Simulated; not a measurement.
# MoSe: magnetic order and moments, part 2 of 2

The task, for MoSe: see how the held total moment moves the results.

DFT PBEsol, scalar-relativistic, plane waves, PAW. The steps go on from the part before.

**6. Held total moment set to 1.5 μB**

Input file input.yaml:

```yaml
crystal:
  lattice:
    - [0.0, 2.5748516652, 2.5748516652]
    - [2.5748516652, 0.0, 2.5748516652]
    - [2.5748516652, 2.5748516652, 0.0]
  atoms:
    - { symbol: Mo, position: [0.0, 0.0, 0.0] }
    - { symbol: Se, position: [0.5, 0.5, 0.5] }
basis:
  ecutwfc: 420
kpoints:
  mp_grid: { grid: [14, 14, 14] }
hamiltonian:
  xc: pbesol
scf:
  occupations: { method: gaussian, width: 0.1 }
  lower_state_search: "off"
output:
  forces: true
  stress: true
  eigenvalues: true
magnetization:
  spin_polarized: true
  initial_magnetization: 1.5
  spin_locking: { lock_magnetization: hard }
```

Command:

```console
> dft run input.yaml --threads 1 --pin off --max-ram 2560MiB --backend cpu --events-out ev --progress --plain --runs-dir out
```

The log of the run, shortened:

```text
[...]
SCF converged after 9 iterations
Stability checked in part: among states of this total moment the steps that led to this state did not find it unstable. No probe was made; neither looks for a lower state of another moment (fixed_total_moment; see scf.lower_state_search)
an eigenvalue changed by more than its tolerance at an iteration that met the thresholds in force, so the SCF went on 1 time: the last check found none over its tolerance
Magnetization: 1.5000 μB (15.7500 up, 14.2500 down)
Absolute magnetization: 1.5015 μB (∫|ρ↑−ρ↓|, with the PAW one-centre terms)
Spin contamination: 0.0072 ħ² per cell (⟨S²⟩ above its minimum at these occupations)
Per-site moments (μB) at R_I (Å): [(1.1229695613620976, 1.0621263118950002), (0.03311065267248357, 1.0621263118950002)]
Free energy (F): -10320.581462 eV
[...]
E sigma→0 (E₀):  -10320.571139 eV
Entropy (-TS):   -0.020645 eV (-10.323 meV/atom)
Fermi energy:    17.299370 (↑ 17.375605, ↓ 17.223134) eV
[...]
--- Forces (eV/Å), atoms counted from 1 ---
  atom   1  Mo    -0.00000000    -0.00000000     0.00000000
  atom   2  Se     0.00000000    -0.00000000    -0.00000000
[...]
--- Stress (GPa, compression-positive) ---
        4.161115      -0.000000       0.000000
        0.000000       4.161115       0.000000
       -0.000000      -0.000000       4.161115
  P = ⅓ Tr σ = 4.1611 GPa (41.611 kbar)
--- Band table (eV; the first three rows and the last of 208) ---
  k-point 0 ↑: bands = ["-44.2127", "-31.9327", "-31.9327", "-31.9151", "-31.9151", "-31.9151", "-18.3917", "-18.3917", "-18.3917", "1.0253", "14.7975", "14.7975", "14.7975", "15.0008", "15.0008", "15.0008", "15.3129", "15.3129", "20.1193", "25.0207"]
[...]
```

It took 19 s on 1 thread of Intel Xeon at 2.50GHz (Skylake/Cascade Lake), shared host; peak memory 0.42 GiB.

This run gives -5160.2856 eV/atom at zero smearing, pressure 4.16 GPa and no gap on the mesh. Site moments in spheres: Mo +1.12 μB; cell moment 1.50 μB.

**7. Held total moment set to 1.88 μB**

Changes to input.yaml since step 6:

```diff
@@ -23,3 +23,3 @@
   spin_polarized: true
-  initial_magnetization: 1.5
+  initial_magnetization: 1.88
   spin_locking: { lock_magnetization: hard }
```

Command:

```console
> dft run input.yaml --threads 1 --pin off --max-ram 2560MiB --backend cpu --events-out ev --progress --plain --runs-dir out
```

The log of the run, shortened:

```text
Warning: output.stress: scf.convergence.dr2_threshold = 1e-7 eV (the SCF's general default) is looser than the 2e-10 eV advised for a printed stress (1e-10 eV for each atom of the cell: 2). What an SCF threshold leaves in a stress goes as its square root, and in the free energy as the [...]
Warning: RAYON_NUM_THREADS=1 ignored (pool sized by the plan → 1); use --threads N
[...]
[... 4 set-up lines as earlier in the session ...]
[...]
Crystal: 2 atoms, lattice volume = 34.142 Å³
Basis set: ecut = 420 eV, 645 PW (Γ), exchange–correlation on 50×50×50 points (8 copies of the dense FFT grid, shifted against one another)
Bands: 20, of which v1, the nominal top of the filled ones, is band 15 counted from 1 (14 counted from 0)
[... 2 set-up lines as earlier in the session ...]
[...]
SCF converged after 8 iterations
Stability checked in part: among states of this total moment the steps that led to this state did not find it unstable. No probe was made; neither looks for a lower state of another moment (fixed_total_moment; see scf.lower_state_search)
Magnetization: 1.8800 μB (15.9400 up, 14.0600 down)
Absolute magnetization: 1.8810 μB (∫|ρ↑−ρ↓|, with the PAW one-centre terms)
Spin contamination: 0.0091 ħ² per cell (⟨S²⟩ above its minimum at these occupations)
Per-site moments (μB) at R_I (Å): [(1.3972059498698548, 1.0621263118950002), (0.04510211529863518, 1.0621263118950002)]
Free energy (F): -10320.549932 eV
[...]
E sigma→0 (E₀):  -10320.540687 eV
Entropy (-TS):   -0.018490 eV (-9.245 meV/atom)
Fermi energy:    17.275685 (↑ 17.368849, ↓ 17.182520) eV
[...]
--- Forces (eV/Å), atoms counted from 1 ---
  atom   1  Mo    -0.00000000    -0.00000000    -0.00000000
  atom   2  Se     0.00000000    -0.00000000     0.00000000
[...]
--- Stress (GPa, compression-positive) ---
        6.238406      -0.000000       0.000000
       -0.000000       6.238406      -0.000000
        0.000000      -0.000000       6.238406
  P = ⅓ Tr σ = 6.2384 GPa (62.384 kbar)
--- Band table (eV; the first three rows and the last of 208) ---
[... band rows left out ...]
[...]
```

Run time: 15 s. Hardware: 1 thread of Intel Xeon at 2.50GHz (Skylake/Cascade Lake), shared host; peak memory 0.42 GiB.

Read-out: -5160.2703 eV/atom at zero smearing, pressure 6.24 GPa and no gap on the mesh. Site moments in spheres: Mo +1.40 μB; cell moment 1.88 μB.

**8. Held total moment set to 2.25 μB**

Changes to input.yaml since step 7:

```diff
@@ -23,3 +23,3 @@
   spin_polarized: true
-  initial_magnetization: 1.88
+  initial_magnetization: 2.25
   spin_locking: { lock_magnetization: hard }
```

Command:

```console
> dft run input.yaml --threads 1 --pin off --max-ram 2560MiB --backend cpu --events-out ev --progress --plain --runs-dir out
```

The log of the run, shortened:

```text
[...]
SCF converged after 8 iterations
Stability checked in part: among states of this total moment the steps that led to this state did not find it unstable. No probe was made; neither looks for a lower state of another moment (fixed_total_moment; see scf.lower_state_search)
Magnetization: 2.2500 μB (16.1250 up, 13.8750 down)
Absolute magnetization: 2.2503 μB (∫|ρ↑−ρ↓|, with the PAW one-centre terms)
Spin contamination: 0.0103 ħ² per cell (⟨S²⟩ above its minimum at these occupations)
Per-site moments (μB) at R_I (Å): [(1.6560040495990367, 1.0621263118950002), (0.060682934037465656, 1.0621263118950002)]
Free energy (F): -10320.507126 eV
[...]
E sigma→0 (E₀):  -10320.500549 eV
Entropy (-TS):   -0.013155 eV (-6.578 meV/atom)
Fermi energy:    17.247341 (↑ 17.390025, ↓ 17.104657) eV
[...]
--- Forces (eV/Å), atoms counted from 1 ---
  atom   1  Mo    -0.00000000     0.00000000     0.00000000
  atom   2  Se     0.00000000     0.00000000     0.00000000
[...]
--- Stress (GPa, compression-positive) ---
        8.716193       0.000000       0.000000
       -0.000000       8.716193      -0.000000
       -0.000000      -0.000000       8.716193
  P = ⅓ Tr σ = 8.7162 GPa (87.162 kbar)
--- Band table (eV; the first three rows and the last of 208) ---
  k-point 0 ↑: bands = ["-44.2698", "-31.9038", "-31.9038", "-31.8853", "-31.8853", "-31.8853", "-18.4766", "-18.4766", "-18.4766", "0.9936", "14.6610", "14.6610", "14.6610", "14.9733", "14.9733", "14.9733", "15.2112", "15.2112", "20.0470", "24.9412", "29.5152"]
[...]
```

Run time: 16 s. Hardware: 1 thread of Intel Xeon at 2.50GHz (Skylake/Cascade Lake), shared host; peak memory 0.42 GiB.

Read-out: -5160.2503 eV/atom at zero smearing, pressure 8.72 GPa and no gap on the mesh. Site moments in spheres: Mo +1.66, Se +0.06 μB; cell moment 2.25 μB.

**9. Held total moment set to 2.62 μB**

Changes to input.yaml since step 8:

```diff
@@ -23,3 +23,3 @@
   spin_polarized: true
-  initial_magnetization: 2.25
+  initial_magnetization: 2.62
   spin_locking: { lock_magnetization: hard }
```

Command:

```console
> dft run input.yaml --threads 1 --pin off --max-ram 2560MiB --backend cpu --events-out ev --progress --plain --runs-dir out
```

The log of the run, shortened:

```text
Warning: output.stress: scf.convergence.dr2_threshold = 1e-7 eV (the SCF's general default) is looser than the 2e-10 eV advised for a printed stress (1e-10 eV for each atom of the cell: 2). What an SCF threshold leaves in a stress goes as its square root, and in the free energy as the [...]
Warning: RAYON_NUM_THREADS=1 ignored (pool sized by the plan → 1); use --threads N
[...]
[... 4 set-up lines as earlier in the session ...]
[...]
Crystal: 2 atoms, lattice volume = 34.142 Å³
Basis set: ecut = 420 eV, 645 PW (Γ), exchange–correlation on 50×50×50 points (8 copies of the dense FFT grid, shifted against one another)
Bands: 21, of which v1, the nominal top of the filled ones, is band 15 counted from 1 (14 counted from 0)
[... 2 set-up lines as earlier in the session ...]
[...]
SCF converged after 8 iterations
Stability checked in part: among states of this total moment the steps that led to this state did not find it unstable. No probe was made; neither looks for a lower state of another moment (fixed_total_moment; see scf.lower_state_search)
Magnetization: 2.6200 μB (16.3100 up, 13.6900 down)
Absolute magnetization: 2.6200 μB (∫|ρ↑−ρ↓|, with the PAW one-centre terms)
Spin contamination: 0.0108 ħ² per cell (⟨S²⟩ above its minimum at these occupations)
Per-site moments (μB) at R_I (Å): [(1.896892560573022, 1.0621263118950002), (0.0886858351433232, 1.0621263118950002)]
Free energy (F): -10320.435841 eV
[...]
E sigma→0 (E₀):  -10320.432885 eV
Entropy (-TS):   -0.005911 eV (-2.955 meV/atom)
Fermi energy:    17.233317 (↑ 17.503555, ↓ 16.963079) eV
[...]
--- Forces (eV/Å), atoms counted from 1 ---
  atom   1  Mo    -0.00000000    -0.00000000     0.00000000
  atom   2  Se     0.00000000    -0.00000000     0.00000000
[...]
--- Stress (GPa, compression-positive) ---
       11.654156       0.000000       0.000000
       -0.000000      11.654156       0.000000
        0.000000      -0.000000      11.654156
  P = ⅓ Tr σ = 11.6542 GPa (116.542 kbar)
--- Band table (eV; the first three rows and the last of 208) ---
[... band rows left out ...]
[...]
```

It took 13 s on 1 thread of Intel Xeon at 2.50GHz (Skylake/Cascade Lake), shared host; peak memory 0.42 GiB.

This run gives -5160.2164 eV/atom at zero smearing, pressure 11.65 GPa and no gap on the mesh. Site moments in spheres: Mo +1.90, Se +0.09 μB; cell moment 2.62 μB.

**10. Held total moment set to 3 μB**

Changes to input.yaml since step 9:

```diff
@@ -23,3 +23,3 @@
   spin_polarized: true
-  initial_magnetization: 2.62
+  initial_magnetization: 3.0
   spin_locking: { lock_magnetization: hard }
```

Command:

```console
> dft run input.yaml --threads 1 --pin off --max-ram 2560MiB --backend cpu --events-out ev --progress --plain --runs-dir out
```

The log of the run, shortened:

```text
Warning: output.stress: scf.convergence.dr2_threshold = 1e-7 eV (the SCF's general default) is looser than the 2e-10 eV advised for a printed stress (1e-10 eV for each atom of the cell: 2). What an SCF threshold leaves in a stress goes as its square root, and in the free energy as the [...]
Warning: RAYON_NUM_THREADS=1 ignored (pool sized by the plan → 1); use --threads N
[...]
[... 4 set-up lines as earlier in the session ...]
[...]
Crystal: 2 atoms, lattice volume = 34.142 Å³
Basis set: ecut = 420 eV, 645 PW (Γ), exchange–correlation on 50×50×50 points (8 copies of the dense FFT grid, shifted against one another)
Bands: 21, of which v1, the nominal top of the filled ones, is band 15 counted from 1 (14 counted from 0)
[... 2 set-up lines as earlier in the session ...]
[...]
SCF converged after 8 iterations
Stability checked in part: among states of this total moment the steps that led to this state did not find it unstable. No probe was made; neither looks for a lower state of another moment (fixed_total_moment; see scf.lower_state_search)
Magnetization: 3.0000 μB (16.5000 up, 13.5000 down)
Absolute magnetization: 3.0001 μB (∫|ρ↑−ρ↓|, with the PAW one-centre terms)
Spin contamination: 0.0109 ħ² per cell (⟨S²⟩ above its minimum at these occupations)
Per-site moments (μB) at R_I (Å): [(2.122228887459227, 1.0621263118950002), (0.12859312806978895, 1.0621263118950002)]
Free energy (F): -10320.286777 eV
[...]
E sigma→0 (E₀):  -10320.283586 eV
Entropy (-TS):   -0.006382 eV (-3.191 meV/atom)
Fermi energy:    17.295940 (↑ 17.801321, ↓ 16.790560) eV
[...]
--- Forces (eV/Å), atoms counted from 1 ---
  atom   1  Mo    -0.00000000     0.00000000     0.00000000
  atom   2  Se     0.00000000    -0.00000000     0.00000000
[...]
--- Stress (GPa, compression-positive) ---
       15.557363       0.000000      -0.000000
        0.000000      15.557363       0.000000
        0.000000       0.000000      15.557363
  P = ⅓ Tr σ = 15.5574 GPa (155.574 kbar)
--- Band table (eV; the first three rows and the last of 208) ---
[... band rows left out ...]
[...]
```

Wall time 12 s (1 thread of Intel Xeon at 2.50GHz (Skylake/Cascade Lake), shared host); peak memory 0.42 GiB.

Result: -5160.1418 eV/atom at zero smearing, pressure 15.56 GPa and no gap on the mesh. Site moments in spheres: Mo +2.12, Se +0.13 μB; cell moment 3.00 μB.

**11. What the held total moment changes**

The total moment of the cell is held at each value, at fixed atoms.

```csv
held moment (μB/cell),energy above the lowest (meV/atom),pressure (GPa)
0.00,0.00,0.0
0.38,2.36,0.3
0.75,9.05,1.1
1.12,20.0,2.4
1.50,34.6,4.2
1.88,49.8,6.2
2.25,69.9,8.7
2.62,104,11.7
3.00,178,15.6
```

**12. Results**

The summary covers parts 1 to 2.

| quantity | value |
| --- | --- |
| held moment of lowest energy | 0.00 μB/cell |

**Reading.** The energy is lowest without a net moment and rises by 2.36 meV/atom at 0.38 μB: on this grid the cell shows no wish for a ferromagnetic moment. The pressure climbs by 15.6 GPa from the first to the last point: a larger moment wants a larger cell.
